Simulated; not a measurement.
# K2Hf: which structure is lowest, part 2 of 4

2 trial structures of K2Hf are relaxed, then compared.

DFT PBE, scalar-relativistic, plane waves, PAW. Earlier steps stand in the parts before.

### Step 5. Variant: ecutrho_ratio 6

File input.yaml:

```yaml
crystal:
  lattice:
    - [0.0, 4.445796656, 4.445796656]
    - [4.445796656, 0.0, 4.445796656]
    - [4.445796656, 4.445796656, 0.0]
  atoms:
    - { symbol: K, position: [0.25, 0.25, 0.25] }
    - { symbol: K, position: [0.75, 0.75, 0.75] }
    - { symbol: Hf, position: [0.0, 0.0, 0.0] }
basis:
  ecutwfc: 420
  ecutrho_ratio: 6
kpoints:
  mp_grid: { grid: [10, 10, 10] }
hamiltonian:
  xc: pbe
scf:
  occupations: { method: gaussian, width: 0.1 }
output:
  forces: true
  eigenvalues: true
  stress: true
```

Command:

```console
dft run input.yaml --threads 1 --pin off --max-ram 2560MiB --backend cpu --events-out ev --progress --plain --runs-dir out
```

The program printed, shortened:

```text
Warning: RAYON_NUM_THREADS=1 ignored (pool sized by the plan → 1); use --threads N
[...]
Pseudopotentials: kind: paw
Pseudopotential: K, paw, valence charge 9, recommended cutoff 420 eV (normal), K.paw
Pseudopotential: Hf, paw, valence charge 26, recommended cutoff 420 eV (normal), Hf.paw
Functional definition: PBE
[...]
Crystal: 3 atoms, lattice volume = 175.743 Å³
[...]
Fermi energy:    3.465697 eV
[...]
--- Forces (eV/Å), atoms counted from 1 ---
  atom   1  K     -0.00000000    -0.00000000     0.00000000
  atom   2  K     -0.00000000    -0.00000000    -0.00000000
  atom   3  Hf     0.00000000     0.00000000    -0.00000000
[...]
--- Stress (GPa, compression-positive) ---
       -0.024104       0.000000       0.000000
        0.000000      -0.024104       0.000000
       -0.000000       0.000000      -0.024104
  P = ⅓ Tr σ = -0.0241 GPa (-0.241 kbar)
--- Band table (eV; the first three rows and the last of 47) ---
[... band rows left out ...]
[...]
```

It took 5.9 s on 1 thread of Intel Xeon 6975P-C (Granite Rapids), shared host; peak memory 0.6 GiB.

```
    run     ending  energy change  pressure (GPa)  gap (eV)  force (eV/Å)  cycles   time
 step 4  converged              0             0.0      0.00          0.00       -   12 s
variant  converged   0.0 meV/atom             0.0      0.00          0.00       8  5.9 s
```

Changing the numerical grids leaves the energy as it was (0.0 meV/atom).

### Step 6. Candidate B: AlB2 type (P6/mmm, No. 191)

The structure is hexagonal, space group P6/mmm (No. 191). The conventional cell has a = 4.532 Å, b = 4.532 Å, c = 4.894 Å, α = 90.00°, β = 90.00°, γ = 120.00°. K (site symmetry -6m2) has 3 K at 2.62 Å as nearest neighbours. Hf (site symmetry 6/mmm) has 12 K at 3.58 Å as nearest neighbours.

```
K Hf
1.0
     4.53242    0.00000    0.00000
    -2.26621    3.92519    0.00000
     0.00000    0.00000    4.89381
K Hf
2 1
Direct
  0.33333 0.66667 0.50000
  0.66667 0.33333 0.50000
  0.00000 0.00000 0.00000
```

### Step 7. Quick check of gap, pressure and forces (candidate B)

File input.yaml:

```yaml
crystal:
  lattice:
    - [4.5324239709, 0.0, 0.0]
    - [-2.2662119854, 3.9251942995, 0.0]
    - [0.0, 0.0, 4.8938132576]
  atoms:
    - { symbol: K, position: [0.3333333333, 0.6666666667, 0.5] }
    - { symbol: K, position: [0.6666666667, 0.3333333333, 0.5] }
    - { symbol: Hf, position: [0.0, 0.0, 0.0] }
basis:
  ecutwfc: 420
kpoints:
  mp_grid: { grid: [6, 6, 4] }
hamiltonian:
  xc: pbe
scf:
  occupations: { method: gaussian, width: 0.1 }
  lower_state_search: "off"
output:
  forces: true
  stress: true
  eigenvalues: true
```

Command:

```console
dft run input.yaml --threads 1 --pin off --max-ram 2560MiB --backend cpu --events-out ev --progress --plain --runs-dir out
```

The program printed, shortened:

```text
Warning: RAYON_NUM_THREADS=1 ignored (pool sized by the plan → 1); use --threads N
[...]
[... 4 set-up lines as earlier in the session ...]
[...]
Crystal: 3 atoms, lattice volume = 87.064 Å³
[...]
Fermi energy:    9.745920 eV
[...]
--- Forces (eV/Å), atoms counted from 1 ---
  atom   1  K     -0.00000000     0.00000000     0.00000000
  atom   2  K      0.00000000    -0.00000000     0.00000000
  atom   3  Hf     0.00000000     0.00000000     0.00000000
[...]
--- Stress (GPa, compression-positive) ---
       11.110675      -0.000000       0.000000
       -0.000000      11.110675       0.000000
        0.000000       0.000000       4.216733
  P = ⅓ Tr σ = 8.8127 GPa (88.127 kbar)
--- Band table (eV; the first three rows and the last of 21) ---
[... band rows left out ...]
[...]
```

Run time: 1.5 s. Hardware: 1 thread of Intel Xeon 6975P-C (Granite Rapids), shared host; peak memory 0.39 GiB.

Read-out: pressure 8.8 GPa, largest force 0.00 eV/Å, gap on this mesh none (metal). With stress or forces this large, a rough relaxation on a coarse mesh goes ahead of the careful one.

(Part 2 of 4 ends here.)
